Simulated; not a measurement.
# TePdSe: the cost of one run

Program: an electronic-structure code. Level of theory: DFT PBE, scalar-relativistic, plane waves, PAW. These are calculated values, not measurements.

## 1. The starting structure

The structure is trigonal, space group P3m1 (No. 156). The conventional cell has a = 3.927 Å, b = 3.927 Å, c = 5.029 Å, α = 90.00°, β = 90.00°, γ = 120.00°. Around Te (site symmetry 3m) lie 3 Pd at 2.66 Å. Pd (site symmetry 3m) is surrounded by 3 Se at 2.60 Å and 3 Te at 2.66 Å. Around Se (site symmetry 3m) lie 3 Pd at 2.60 Å.

As a file:

```
CELL_PARAMETERS angstrom
3.92744 0.00000 0.00000
-1.96372 3.40126 0.00000
0.00000 0.00000 5.02889
ATOMIC_POSITIONS crystal
Te 0.00000 0.00000 0.73055
Pd 0.33333 0.66667 0.00891
Se 0.66667 0.33333 0.26054
```

The structure comes from the Materials Project (structure only).

## 2. A change within the space group

The change: strain xx, yy, zz, yz, xz, xy = -0.9, -0.9, -9.9, +0.0, +0.0, +0.0 %; atoms moved by 0.06 Å root mean square, at most 0.07 Å.

Contents of input.yaml:

```yaml
crystal:
  lattice:
    - [3.8902888244, 0.0, 0.0]
    - [-1.9451444122, 3.36908895, 0.0]
    - [0.0, 0.0, 4.5287204279]
  atoms:
    - { symbol: Te, position: [0.0, 0.0, 0.7159648346] }
    - { symbol: Pd, position: [0.33333333, 0.66666667, 0.0088537171] }
    - { symbol: Se, position: [0.66666667, 0.33333333, 0.2751814484] }
basis:
  ecutwfc: 420
kpoints:
  mp_grid: { grid: [12, 12, 8] }
hamiltonian:
  xc: pbe
scf:
  occupations: { method: gaussian, width: 0.1 }
output:
  forces: true
  stress: true
  eigenvalues: true
  populations: true
```

Command:

```console
$ dft run input.yaml --threads 1 --pin off --max-ram 1331MiB --backend cpu --events-out ev --progress --plain --runs-dir out
```

What time and memory should one allow on 1 thread of an Arm CPU, shared host?

About 30 s, with a peak of 0.44 GiB.
